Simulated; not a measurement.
# KNbC: from a guess to a relaxed structure, part 2 of 4

Where does this trial cell of KNbC go when cell and atoms are let free?

DFT PBE, scalar-relativistic, plane waves, PAW. The steps go on from the part before.

### 3 A loose first relaxation

The input, input.yaml:

```yaml
crystal:
  lattice:
    - [4.28524846, 0.0, 0.0]
    - [0.0, 4.28524846, 0.0]
    - [0.0, 0.0, 4.24813911]
  atoms:
    - { symbol: K, position: [0.5, 0.5, 0.0] }
    - { symbol: Nb, position: [0.0, 0.0, 0.0] }
    - { symbol: C, position: [0.5, 0.5, 0.5] }
basis:
  ecutwfc: 420
kpoints:
  mp_grid: { grid: [4, 4, 4] }
hamiltonian:
  xc: pbe
scf:
  occupations: { method: gaussian, width: 0.1 }
  lower_state_search: "off"
output:
  forces: true
  stress: true
  eigenvalues: true
relax:
  adjacent_minimum: "off"
  f_tol: 0.04
  max_steps: 70
  cell: { stress_tol: 0.4 }
```

Started as:

```sh
$ dft run input.yaml --threads 1 --pin off --max-ram 2048MiB --backend cpu --events-out ev --progress --plain --runs-dir out
```

The log of the run:

```text
Warning: RAYON_NUM_THREADS=1 ignored (pool sized by the plan → 1); use --threads N
Engine: dft, aarch64-unknown-linux-gnu
Pseudopotentials: kind: paw
Pseudopotential: K, paw, valence charge 9, recommended cutoff 420 eV (normal), K.paw
Pseudopotential: Nb, paw, valence charge 13, recommended cutoff 420 eV (normal), Nb.paw
Pseudopotential: C, paw, valence charge 4, recommended cutoff 420 eV (normal), C.paw
Functional definition: PBE
  parameter kappa = 0.804
  parameter beta = 0.06672455060314922
  exchange = pbe_x(kappa = kappa, mu = beta*pi^2/3)
  correlation = pbe_c(beta = beta)
Crystal: 3 atoms, lattice volume = 78.010 Å³
Basis set: ecut = 420 eV, 1527 PW (Γ), exchange–correlation on 60×60×60 points (8 copies of the dense FFT grid, shifted against one another)
Bands: 17, of which v1, the nominal top of the filled ones, is band 13 counted from 1 (12 counted from 0)
Symmetry: 16 space group operations
Space group: P4/mmm (ITA 123), of the structure as read, at distance tolerance 4.3e-5 Å
k-points: 18 of 64
Non-local potential: K, projectors of the file, l = 0: 3, l = 1: 2, l = 2: 2
Non-local potential: Nb, projectors of the file, l = 0: 3, l = 1: 2, l = 2: 2, l = 3: 1
Non-local potential: C, projectors of the file, l = 0: 2, l = 1: 2, l = 2: 1
PAW form: soft (Blöchl's): semilocal exchange-correlation on the pseudo side does not see the compensation charge
PAW one-centre angular grid: K, 110 points (default); XC on 64 Gauss nodes
PAW one-centre angular grid: Nb, 590 points (default); XC on 64 Gauss nodes
PAW one-centre angular grid: C, 110 points (default); XC on 64 Gauss nodes
Initial density: superposition of atomic densities (neutral atoms: chi_scale 0, normalization atom), corrected by the library's trained network
Initial wavefunctions: pseudopotential atomic-orbital guess
Functional: x = pbe(κ = 0.804, μ = 0.2195149727645171), c = pbe(β = 0.06672455060314922)
SCF iter   1: F=—  HF=-6327.668481 eV  |F-HF|=—  |Δ(HF+E_count)|=         —  Δρ=1.66e-2  dr2=3.77e-1  ethr=1.77e-3  ⟨swp⟩=5.2  Hψ=1555  notcnv=0
preconditioner: auto → Kerker (q_TF=auto, 2.272 Å⁻¹)  [metal: Δε(μ)=0.015 eV  Ē_g=7.293 eV  σ=0.100 eV  W_gap=0.08  n_scr=18 (ndim 8)  ℏωp=16.8 eV  f_vac=0.000  D(μ)=8.55/eV (n_scr^D=122)]
SCF iter   2: F=—  HF=-6327.634370 eV  |F-HF|=—  |Δ(HF+E_count)|=   3.41e-2  Δρ=7.07e-3  dr2=6.20e-2  ethr=1.45e-3  ⟨swp⟩=1.0  Hψ=450  notcnv=0
SCF iter   3: F=—  HF=-6327.630979 eV  |F-HF|=—  |Δ(HF+E_count)|=   3.39e-3  Δρ=2.51e-3  dr2=7.13e-3  ethr=2.38e-4  ⟨swp⟩=1.1  Hψ=307  notcnv=0
SCF iter   4: F=—  HF=-6327.630629 eV  |F-HF|=—  |Δ(HF+E_count)|=   3.50e-4  Δρ=8.82e-4  dr2=5.20e-4  ethr=2.74e-5  ⟨swp⟩=1.3  Hψ=312  notcnv=0
SCF iter   5: F=—  HF=-6327.630644 eV  |F-HF|=—  |Δ(HF+E_count)|=   1.50e-5  Δρ=1.71e-4  dr2=2.62e-5  ethr=2.00e-6  ⟨swp⟩=2.1  Hψ=415  notcnv=0
SCF iter   6: F=—  HF=-6327.630640 eV  |F-HF|=—  |Δ(HF+E_count)|=   4.47e-6  Δρ=9.19e-5  dr2=9.74e-6  ethr=1.01e-7  ⟨swp⟩=2.2  Hψ=423  notcnv=0
SCF iter   7: F=—  HF=-6327.630639 eV  |F-HF|=—  |Δ(HF+E_count)|=   5.32e-7  Δρ=1.22e-5  dr2=1.74e-7  ethr=3.75e-8  ⟨swp⟩=1.3  Hψ=311  notcnv=0
SCF iter   8: F=-6327.630639 eV  HF=-6327.630639 eV  |F-HF|=4.73e-9  |Δ(HF+E_count)|=   6.25e-8  Δρ=2.94e-6  dr2=1.18e-8  ethr=3.85e-10  ⟨swp⟩=4.0  Hψ=961  notcnv=0
the search or the solves at the SCF's close seem to have found levels that the self-consistency loop had missed (the run counts 1). By its estimate they hold under 1e-12 electrons; where the run keeps them, the occupations were computed again with them
SCF 1 converged in 8 iterations: F = -6327.630639 eV  dr2 = 1.18e-8
relax step   1: F+E_penalty+E_count = -6327.63063943 eV  Δ(F+E_penalty+E_count) = +0.000e0 eV  max|allowed force component| = 5.785e-30 eV/Å  Δτ_max = 0.0000 Å  P = -0.011 GPa  Ω = 78.010 Å³  (8 SCF iters, dr2 threshold 1.00e-7 eV, accepted)
Crystal: 3 atoms, lattice volume = 75.656 Å³
Basis set: ecut = 420 eV, 1455 PW (Γ), exchange–correlation on 60×60×60 points (8 copies of the dense FFT grid, shifted against one another)
Initial density: handed on by an earlier stage of this run
Initial wavefunctions: those handed on with the density
iter 1 solved again at ethr=9.69e-4 eV; its pass at ethr=3.10e-3 eV (dr2=2.52e-1 eV) is discarded
SCF iter   1: F=—  HF=-6327.714694 eV  |F-HF|=—  |Δ(HF+E_count)|=         —  Δρ=1.22e-2  dr2=2.58e-1  ethr=9.69e-4  ⟨swp⟩=1.0  Hψ=1800  notcnv=0
preconditioner: auto → Kerker (q_TF=auto, 2.283 Å⁻¹)  [metal: Δε(μ)=0.026 eV  Ē_g=7.290 eV  σ=0.100 eV  W_gap=0.14  n_scr=18 (ndim 8)  ℏωp=17.1 eV  f_vac=0.000  D(μ)=10.88/eV (n_scr^D=170)]
SCF iter   2: F=—  HF=-6327.700606 eV  |F-HF|=—  |Δ(HF+E_count)|=   1.41e-2  Δρ=5.48e-3  dr2=4.84e-2  ethr=9.69e-4  ⟨swp⟩=1.0  Hψ=306  notcnv=0
SCF iter   3: F=—  HF=-6327.697704 eV  |F-HF|=—  |Δ(HF+E_count)|=   2.90e-3  Δρ=1.10e-3  dr2=1.17e-3  ethr=1.86e-4  ⟨swp⟩=1.3  Hψ=312  notcnv=0
SCF iter   4: F=—  HF=-6327.697815 eV  |F-HF|=—  |Δ(HF+E_count)|=   1.11e-4  Δρ=8.35e-4  dr2=3.31e-4  ethr=4.51e-6  ⟨swp⟩=1.3  Hψ=312  notcnv=0
SCF iter   5: F=—  HF=-6327.697799 eV  |F-HF|=—  |Δ(HF+E_count)|=   1.66e-5  Δρ=1.61e-4  dr2=2.36e-5  ethr=1.27e-6  ⟨swp⟩=1.3  Hψ=379  notcnv=0
SCF iter   6: F=—  HF=-6327.697791 eV  |F-HF|=—  |Δ(HF+E_count)|=   8.08e-6  Δρ=3.41e-5  dr2=9.05e-7  ethr=9.07e-8  ⟨swp⟩=2.1  Hψ=385  notcnv=0
SCF iter   7: F=-6327.697791 eV  HF=-6327.697791 eV  |F-HF|=3.57e-8  |Δ(HF+E_count)|=   6.06e-7  Δρ=1.01e-5  dr2=5.67e-8  ethr=1.15e-9  ⟨swp⟩=5.1  Hψ=1329  notcnv=0
SCF 2 converged in 7 iterations: F = -6327.697791 eV  dr2 = 5.67e-8
relax step   2: F+E_penalty+E_count = -6327.69779131 eV  Δ(F+E_penalty+E_count) = -6.715e-2 eV  max|allowed force component| = 4.339e-30 eV/Å  Δτ_max = 0.0000 Å  P = +0.263 GPa  Ω = 75.656 Å³  energy of the carried Pulay correction = +1.145e-3 eV  (7 SCF iters, dr2 threshold 3.00e-7 eV, accepted)
Crystal: 3 atoms, lattice volume = 73.397 Å³
Basis set: ecut = 420 eV, 1439 PW (Γ), exchange–correlation on 60×60×60 points (8 copies of the dense FFT grid, shifted against one another)
SCF iter   1: F=—  HF=-6327.927747 eV  |F-HF|=—  |Δ(HF+E_count)|=         —  Δρ=3.27e-2  dr2=1.98e0  ethr=3.10e-3  ⟨swp⟩=5.6  Hψ=1570  notcnv=0
preconditioner: auto → Kerker (q_TF=auto, 2.295 Å⁻¹)  [metal: Δε(μ)=0.009 eV  Ē_g=7.241 eV  σ=0.100 eV  W_gap=0.05  n_scr=18 (ndim 8)  ℏωp=17.3 eV  f_vac=0.000  D(μ)=11.85/eV (n_scr^D=186)]
SCF iter   2: F=—  HF=-6327.829553 eV  |F-HF|=—  |Δ(HF+E_count)|=   9.82e-2  Δρ=1.41e-2  dr2=3.45e-1  ethr=3.10e-3  ⟨swp⟩=1.0  Hψ=450  notcnv=0
SCF iter   3: F=—  HF=-6327.808172 eV  |F-HF|=—  |Δ(HF+E_count)|=   2.14e-2  Δρ=2.30e-3  dr2=6.29e-3  ethr=1.33e-3  ⟨swp⟩=1.2  Hψ=319  notcnv=0
SCF iter   4: F=—  HF=-6327.807640 eV  |F-HF|=—  |Δ(HF+E_count)|=   5.32e-4  Δρ=1.21e-3  dr2=1.67e-3  ethr=2.42e-5  ⟨swp⟩=2.0  Hψ=361  notcnv=0
SCF iter   5: F=—  HF=-6327.807498 eV  |F-HF|=—  |Δ(HF+E_count)|=   1.43e-4  Δρ=6.20e-4  dr2=1.71e-4  ethr=6.43e-6  ⟨swp⟩=2.2  Hψ=452  notcnv=0
SCF iter   6: F=—  HF=-6327.807553 eV  |F-HF|=—  |Δ(HF+E_count)|=   5.53e-5  Δρ=2.68e-4  dr2=3.96e-5  ethr=6.59e-7  ⟨swp⟩=2.4  Hψ=421  notcnv=0
SCF iter   7: F=—  HF=-6327.807549 eV  |F-HF|=—  |Δ(HF+E_count)|=   3.92e-6  Δρ=4.52e-5  dr2=9.18e-7  ethr=1.52e-7  ⟨swp⟩=2.1  Hψ=400  notcnv=0
SCF iter   8: F=-6327.807550 eV  HF=-6327.807550 eV  |F-HF|=1.51e-8  |Δ(HF+E_count)|=   1.25e-6  Δρ=7.80e-6  dr2=4.33e-8  ethr=1.15e-9  ⟨swp⟩=5.2  Hψ=1339  notcnv=0
SCF 3 converged in 8 iterations: F = -6327.807550 eV  dr2 = 4.33e-8
relax step   3: F+E_penalty+E_count = -6327.80755018 eV  Δ(F+E_penalty+E_count) = -1.098e-1 eV  max|allowed force component| = 5.259e-31 eV/Å  Δτ_max = 0.0000 Å  P = +0.909 GPa  Ω = 73.397 Å³  energy of the carried Pulay correction = +2.527e-3 eV  (8 SCF iters, dr2 threshold 3.00e-7 eV, accepted)
Crystal: 3 atoms, lattice volume = 75.137 Å³
Basis set: ecut = 420 eV, 1487 PW (Γ), exchange–correlation on 60×60×60 points (8 copies of the dense FFT grid, shifted against one another)
SCF iter   1: F=—  HF=-6327.904167 eV  |F-HF|=—  |Δ(HF+E_count)|=         —  Δρ=2.47e-2  dr2=1.28e0  ethr=3.10e-3  ⟨swp⟩=5.3  Hψ=1406  notcnv=0
preconditioner: auto → Kerker (q_TF=auto, 2.286 Å⁻¹)  [metal: Δε(μ)=0.015 eV  Ē_g=7.196 eV  σ=0.100 eV  W_gap=0.08  n_scr=18 (ndim 8)  ℏωp=17.1 eV  f_vac=0.000  D(μ)=10.59/eV (n_scr^D=154)]
SCF iter   2: F=—  HF=-6327.853044 eV  |F-HF|=—  |Δ(HF+E_count)|=   5.11e-2  Δρ=9.62e-3  dr2=1.85e-1  ethr=3.10e-3  ⟨swp⟩=1.1  Hψ=451  notcnv=0  defer=1
SCF iter   3: F=—  HF=-6327.844367 eV  |F-HF|=—  |Δ(HF+E_count)|=   8.68e-3  Δρ=1.45e-3  dr2=1.29e-3  ethr=7.11e-4  ⟨swp⟩=1.1  Hψ=306  notcnv=0  defer=1
SCF iter   4: F=—  HF=-6327.844901 eV  |F-HF|=—  |Δ(HF+E_count)|=   5.35e-4  Δρ=4.28e-4  dr2=2.14e-4  ethr=4.98e-6  ⟨swp⟩=2.1  Hψ=395  notcnv=0  defer=1
SCF iter   5: F=—  HF=-6327.845039 eV  |F-HF|=—  |Δ(HF+E_count)|=   1.38e-4  Δρ=2.16e-4  dr2=5.09e-5  ethr=8.24e-7  ⟨swp⟩=1.3  Hψ=310  notcnv=0  defer=1
SCF iter   6: F=—  HF=-6327.845047 eV  |F-HF|=—  |Δ(HF+E_count)|=   7.52e-6  Δρ=8.39e-5  dr2=9.95e-6  ethr=1.96e-7  ⟨swp⟩=1.9  Hψ=384  notcnv=0  defer=1
SCF iter   7: F=—  HF=-6327.845047 eV  |F-HF|=—  |Δ(HF+E_count)|=   2.56e-7  Δρ=2.31e-5  dr2=5.24e-7  ethr=3.83e-8  ⟨swp⟩=1.9  Hψ=366  notcnv=0  defer=1
SCF iter   8: F=-6327.845047 eV  HF=-6327.845047 eV  |F-HF|=8.64e-8  |Δ(HF+E_count)|=   1.45e-7  Δρ=1.02e-5  dr2=1.46e-7  ethr=1.15e-9  ⟨swp⟩=4.3  Hψ=992  notcnv=0
SCF 4 converged in 8 iterations: F = -6327.845047 eV  dr2 = 1.46e-7
relax step   4: F+E_penalty+E_count = -6327.84504682 eV  Δ(F+E_penalty+E_count) = -3.750e-2 eV  max|allowed force component| = 1.788e-29 eV/Å  Δτ_max = 0.0000 Å  P = +0.305 GPa  Ω = 75.137 Å³  energy of the carried Pulay correction = +2.131e-3 eV  (8 SCF iters, dr2 threshold 3.00e-7 eV, accepted)
Basis set: ecut = 420 eV, 1487 PW (Γ), exchange–correlation on 54×54×64 points (8 copies of the dense FFT grid, shifted against one another)
Initial wavefunctions: pseudopotential atomic-orbital guess (no wavefunctions were taken with the density)
iter 1 solved again at ethr=9.31e-8 eV; its pass at ethr=3.10e-3 eV (dr2=2.42e-5 eV) is discarded
SCF iter   1: F=—  HF=-6327.847986 eV  |F-HF|=—  |Δ(HF+E_count)|=         —  Δρ=2.91e-4  dr2=5.58e-5  ethr=9.31e-8  ⟨swp⟩=3.1  Hψ=2415  notcnv=0
eigensolver tolerance schedule calibrated: the retry pair's looser diagonalisation under-reported the residual by θ = 0.57 (0.13/decade); ethr = c·dr2/N_el runs at the constant in force after the calibration composes with the one it found (an armed cap, an earlier calibration), c = 6.4e-2
preconditioner: auto → Kerker (q_TF=auto, 2.286 Å⁻¹)  [metal: Δε(μ)=0.023 eV  Ē_g=7.161 eV  σ=0.100 eV  W_gap=0.13  n_scr=18 (ndim 8)  ℏωp=17.1 eV  f_vac=0.000  D(μ)=8.42/eV (n_scr^D=118)]
SCF iter   2: F=—  HF=-6327.847960 eV  |F-HF|=—  |Δ(HF+E_count)|=   2.58e-5  Δρ=1.37e-4  dr2=6.89e-6  ethr=9.31e-8  ⟨swp⟩=1.4  Hψ=318  notcnv=0
SCF iter   3: F=—  HF=-6327.847976 eV  |F-HF|=—  |Δ(HF+E_count)|=   1.64e-5  Δρ=2.62e-5  dr2=1.47e-7  ethr=1.69e-8  ⟨swp⟩=2.0  Hψ=409  notcnv=0
SCF iter   4: F=—  HF=-6327.847976 eV  |F-HF|=—  |Δ(HF+E_count)|=   2.08e-7  Δρ=5.87e-6  dr2=4.11e-8  ethr=3.60e-10  ⟨swp⟩=2.1  Hψ=435  notcnv=0
iter 5 did not close the SCF: its close was put off for the readings that it lacked (scf_convergence_deferred on its scf_iter line)
SCF iter   5: F=-6327.847976 eV  HF=-6327.847976 eV  |F-HF|=1.30e-9  |Δ(HF+E_count)|=  1.61e-10  Δρ=1.73e-6  dr2=1.64e-9  ethr=1.01e-10  ⟨swp⟩=2.1  Hψ=474  notcnv=0
SCF iter   6: F=-6327.847976 eV  HF=-6327.847976 eV  |F-HF|=1.36e-10  |Δ(HF+E_count)|=   1.60e-9  Δρ=6.03e-7  dr2=3.67e-10  ethr=4.02e-12  ⟨swp⟩=2.0  Hψ=1056  notcnv=0
SCF 5 converged in 6 iterations: F = -6327.847976 eV  dr2 = 3.67e-10
relax step   5: F+E_penalty+E_count = -6327.84797618 eV  Δ(F+E_penalty+E_count) = -2.929e-3 eV  max|allowed force component| = 6.521e-29 eV/Å  Δτ_max = 0.0000 Å  P = +0.353 GPa  Ω = 75.137 Å³  stress off target by 5.36e-1 GPa  SCF on the basis re-selected at this cell (its energy is not comparable with the rows above)  (6 SCF iters)
basis re-selected at this cell: Δ(F+E_penalty+E_count) = -2.929e-3 eV, ΔP = +0.048 GPa vs the last step (what re-selecting the basis moved, of the pressure what is left beyond the Pulay correction that the steps carried, after the strain that the cell walked since its last selection, with what the two solves' SCF thresholds leave and, on support functions, any second-order correction that the steps lacked; it is no measure of the basis error at this ecutwfc). The dense FFT grid was sized anew with the basis: this SCF ran on 27×27×32 points, the steps before it on 30×30×30, so part of this shift can come from that change (see relax.cell in the input reference). This SCF's stress stands 5.36e-1 GPa from its target on what of the cell is left free (relax.cell.stress_tol is 4.00e-1 GPa) and its largest allowed force component is 6.52e-29 eV/Å (relax.f_tol is 4.00e-2 eV/Å): not within both, so this SCF does not close the relaxation
Crystal: 3 atoms, lattice volume = 76.853 Å³
Basis set: ecut = 420 eV, 1503 PW (Γ), exchange–correlation on 54×54×64 points (8 copies of the dense FFT grid, shifted against one another)
iter 1 solved again at ethr=4.19e-5 eV; its pass at ethr=3.10e-3 eV (dr2=1.09e-2 eV) is discarded
SCF iter   1: F=—  HF=-6327.849548 eV  |F-HF|=—  |Δ(HF+E_count)|=         —  Δρ=2.38e-3  dr2=1.16e-2  ethr=4.19e-5  ⟨swp⟩=1.0  Hψ=1778  notcnv=0
preconditioner: auto → Kerker (q_TF=auto, 2.277 Å⁻¹)  [metal: Δε(μ)=0.005 eV  Ē_g=7.068 eV  σ=0.100 eV  W_gap=0.03  n_scr=18 (ndim 8)  ℏωp=16.9 eV  f_vac=0.000  D(μ)=8.97/eV (n_scr^D=126)]
SCF iter   2: F=—  HF=-6327.849115 eV  |F-HF|=—  |Δ(HF+E_count)|=   4.32e-4  Δρ=1.11e-3  dr2=2.17e-3  ethr=4.19e-5  ⟨swp⟩=1.0  Hψ=306  notcnv=0
SCF iter   3: F=—  HF=-6327.849013 eV  |F-HF|=—  |Δ(HF+E_count)|=   1.02e-4  Δρ=2.23e-4  dr2=5.70e-5  ethr=8.33e-6  ⟨swp⟩=1.1  Hψ=307  notcnv=0
SCF iter   4: F=—  HF=-6327.848949 eV  |F-HF|=—  |Δ(HF+E_count)|=   6.39e-5  Δρ=8.38e-5  dr2=5.91e-6  ethr=2.19e-7  ⟨swp⟩=1.4  Hψ=320  notcnv=0
SCF iter   5: F=—  HF=-6327.848950 eV  |F-HF|=—  |Δ(HF+E_count)|=   4.05e-7  Δρ=2.03e-5  dr2=8.25e-7  ethr=2.27e-8  ⟨swp⟩=2.4  Hψ=449  notcnv=0
SCF iter   6: F=-6327.848950 eV  HF=-6327.848950 eV  |F-HF|=9.22e-9  |Δ(HF+E_count)|=   1.33e-7  Δρ=9.21e-6  dr2=9.64e-8  ethr=1.15e-9  ⟨swp⟩=4.0  Hψ=952  notcnv=0
SCF 6 converged in 6 iterations: F = -6327.848950 eV  dr2 = 9.64e-8
relax step   6: F+E_penalty+E_count = -6327.84895002 eV  Δ(F+E_penalty+E_count) = -9.738e-4 eV  max|allowed force component| = 2.498e-30 eV/Å  Δτ_max = 0.0000 Å  P = -0.058 GPa  Ω = 76.853 Å³  energy of the carried Pulay correction = -6.958e-4 eV  (6 SCF iters, dr2 threshold 3.00e-7 eV, accepted)
iter 1 solved again at ethr=2.60e-8 eV; its pass at ethr=3.10e-3 eV (dr2=6.76e-6 eV) is discarded
SCF iter   1: F=—  HF=-6327.849797 eV  |F-HF|=—  |Δ(HF+E_count)|=         —  Δρ=6.86e-5  dr2=4.36e-6  ethr=2.60e-8  ⟨swp⟩=3.1  Hψ=2453  notcnv=0
preconditioner: auto → Kerker (q_TF=auto, 2.277 Å⁻¹)  [metal: Δε(μ)=0.009 eV  Ē_g=7.114 eV  σ=0.100 eV  W_gap=0.05  n_scr=18 (ndim 8)  ℏωp=16.9 eV  f_vac=0.000  D(μ)=8.71/eV (n_scr^D=118)]
SCF iter   2: F=—  HF=-6327.849735 eV  |F-HF|=—  |Δ(HF+E_count)|=   6.25e-5  Δρ=2.84e-5  dr2=3.49e-7  ethr=1.68e-8  ⟨swp⟩=2.0  Hψ=398  notcnv=0
SCF iter   3: F=—  HF=-6327.849737 eV  |F-HF|=—  |Δ(HF+E_count)|=   2.77e-6  Δρ=8.71e-6  dr2=3.68e-8  ethr=1.34e-9  ⟨swp⟩=2.0  Hψ=348  notcnv=0
SCF iter   4: F=—  HF=-6327.849737 eV  |F-HF|=—  |Δ(HF+E_count)|=   1.04e-7  Δρ=1.79e-6  dr2=4.96e-9  ethr=1.42e-10  ⟨swp⟩=2.0  Hψ=384  notcnv=0
iter 5 did not close the SCF: its close was put off for the readings that it lacked (scf_convergence_deferred on its scf_iter line)
SCF iter   5: F=-6327.849737 eV  HF=-6327.849737 eV  |F-HF|=1.18e-10  |Δ(HF+E_count)|=   2.93e-9  Δρ=9.37e-7  dr2=8.55e-10  ethr=1.91e-11  ⟨swp⟩=2.0  Hψ=359  notcnv=0
SCF iter   6: F=-6327.849737 eV  HF=-6327.849737 eV  |F-HF|=3.55e-11  |Δ(HF+E_count)|=  2.26e-10  Δρ=2.76e-7  dr2=9.52e-11  ethr=3.29e-12  ⟨swp⟩=1.9  Hψ=968  notcnv=0
SCF 7 converged in 6 iterations: F = -6327.849737 eV  dr2 = 9.52e-11
relax step   7: F+E_penalty+E_count = -6327.84973747 eV  Δ(F+E_penalty+E_count) = -7.875e-4 eV  max|allowed force component| = 1.315e-31 eV/Å  Δτ_max = 0.0000 Å  P = -0.043 GPa  Ω = 76.853 Å³  stress off target by 1.18e-1 GPa  SCF on the basis re-selected at this cell (its energy is not comparable with the rows above)  (6 SCF iters)
basis re-selected at this cell: Δ(F+E_penalty+E_count) = -7.875e-4 eV, ΔP = +0.015 GPa vs the last step (what re-selecting the basis moved, of the pressure what is left beyond the Pulay correction that the steps carried, after the strain that the cell walked since its last selection, with what the two solves' SCF thresholds leave and, on support functions, any second-order correction that the steps lacked; it is no measure of the basis error at this ecutwfc). This SCF's stress stands 1.18e-1 GPa from its target on what of the cell is left free (relax.cell.stress_tol is 4.00e-1 GPa) and its largest allowed force component is 1.31e-31 eV/Å (relax.f_tol is 4.00e-2 eV/Å): within both
SCF converged after 6 iterations
Free energy (F): -6327.849737 eV
Harris-Foulkes:  -6327.849737 eV  (|F-HF|=3.55e-11)
Internal energy: -6327.806178 eV  (E = F + TS)
E sigma→0 (E₀):  -6327.827958 eV
Entropy (-TS):   -0.043559 eV (-14.520 meV/atom)
Fermi energy:    6.051606 eV
--- Per-component energies (eV) ---
  E_band       = -307.377461
  E_kinetic    = 720.853469
  E_local      = -1957.085673  (includes V_loc(G=0)·N_el)
  E_nonlocal   = 168.393560
  E_hartree    = 664.115436
  E_xc         = -349.360659
  E_vxc        = -424.883614  (∫ρ·V_xc dr)
  E_paw        = -3954.557698  (= ΣΔE_a)
  E_vpaw       = -142.886257  (= ΣTr[D̂ρ^β])
  E_aug_tail   = 0.000006  (compensation charges beyond the density's cutoff)
  E_ewald      = -1620.164620
  E_smearing   = -0.043559  (= −TS)
  E_closure    = 0.000000  (closes the sum)
  Σ components = -6327.849737   (vs F -6327.849737, Δ=0.00e0)
--- Forces (eV/Å), atoms counted from 1 ---
  atom   1  K      0.00000000     0.00000000     0.00000000
  atom   2  Nb     0.00000000    -0.00000000     0.00000000
  atom   3  C      0.00000000     0.00000000     0.00000000
  max |Σ_I F_I| component: 1.97e-31 eV/Å
--- Stress (GPa, compression-positive) ---
       -0.118305       0.000000       0.000000
        0.000000      -0.118305       0.000000
        0.000000       0.000000       0.109037
  P = ⅓ Tr σ = -0.0425 GPa (-0.425 kbar)
--- Band table (eV; the first three rows and the last of 18) ---
  k-point 0: bands = ["-49.4970", "-25.6224", "-25.5450", "-25.5450", "-23.8301", "-7.5196", "-7.5196", "-7.4859", "-2.5947", "4.2883", "4.4479", "5.6287", "6.0205", "6.4350", "6.4350", "6.6413", "6.6413"]
  k-point 1: bands = ["-49.4970", "-25.6236", "-25.5449", "-25.5449", "-23.8287", "-7.6493", "-7.5154", "-7.5154", "-2.0529", "4.3172", "4.3242", "5.6353", "5.8073", "5.8073", "5.9003", "6.6687", "7.2226"]
  k-point 2: bands = ["-49.4970", "-25.6247", "-25.5449", "-25.5449", "-23.8273", "-7.7950", "-7.5112", "-7.5112", "-1.4385", "3.9423", "4.3468", "5.4642", "5.5101", "5.5101", "5.6418", "7.4644", "7.4644"]
  k-point 17: bands = ["-49.4944", "-25.6199", "-25.5745", "-25.5745", "-23.8058", "-7.7157", "-7.6745", "-7.6745", "-1.1056", "4.1783", "4.1783", "5.2526", "6.0445", "6.5041", "7.1510", "7.4275", "7.4275"]
--- Relaxed structure (5 steps of the walk, 5 accepted, 2 SCFs on fresh bases) ---
  F+E_penalty+E_count = -6327.84973747 eV   max|allowed force component| = 1.315e-31 eV/Å   (the final SCF, on the basis selected at the relaxed cell)
  cell:  # Å, volume = 76.8526 Å³
    - [4.013852395290842, -2.1246738042392396e-33, 0.0]
    - [-2.1246738042392396e-33, 4.013852395290842, 0.0]
    - [0.0, 0.0, 4.770191808523061]
  atoms:
    - { symbol: K, position: [0.5, 0.5, 0.0] }
    - { symbol: Nb, position: [-9.954227718837843e-35, -4.045185132655296e-36, 0.0] }
    - { symbol: C, position: [0.5, 0.5, 0.49999999999999994] }
```

Run time: 10 s. Hardware: 1 thread of Arm Neoverse V2, shared host; peak memory 0.33 GiB.

The steps of the relaxation:

```csv
step,energy from step 1 (eV/cell),largest force component (eV/Å),pressure (GPa),volume (Å³)
1,0.0000,0.0000,-0.01,78.01
2,-0.0672,0.0000,0.26,75.66
3,-0.1769,0.0000,0.91,73.40
4,-0.2144,0.0000,0.31,75.14
5,-0.2173,0.0000,0.35,75.14
6,-0.2183,0.0000,-0.06,76.85
7,-0.2191,0.0000,-0.04,76.85
```

Step 1 is the start. Steps 5, 7 each repeat the geometry before them on a plane-wave basis chosen anew, so the energy can jump there without any move.

|  | before | after | change |
| --- | --- | --- | --- |
| a (Å) | 4.285 | 4.014 | -6.3 % |
| b (Å) | 4.285 | 4.014 | -6.3 % |
| c (Å) | 4.248 | 4.770 | +12.3 % |
| volume (Å³/atom) | 26.00 | 25.62 | -1.5 % |
| shortest distance (Å) | 2.124 | 2.385 | +12.3 % |
| space group (0.01 Å) | P4/mmm | P4/mmm | same |

The run keeps the 16 symmetry operations of the start, so it could not have lowered the symmetry.

(Continued in part 3 of 4.)
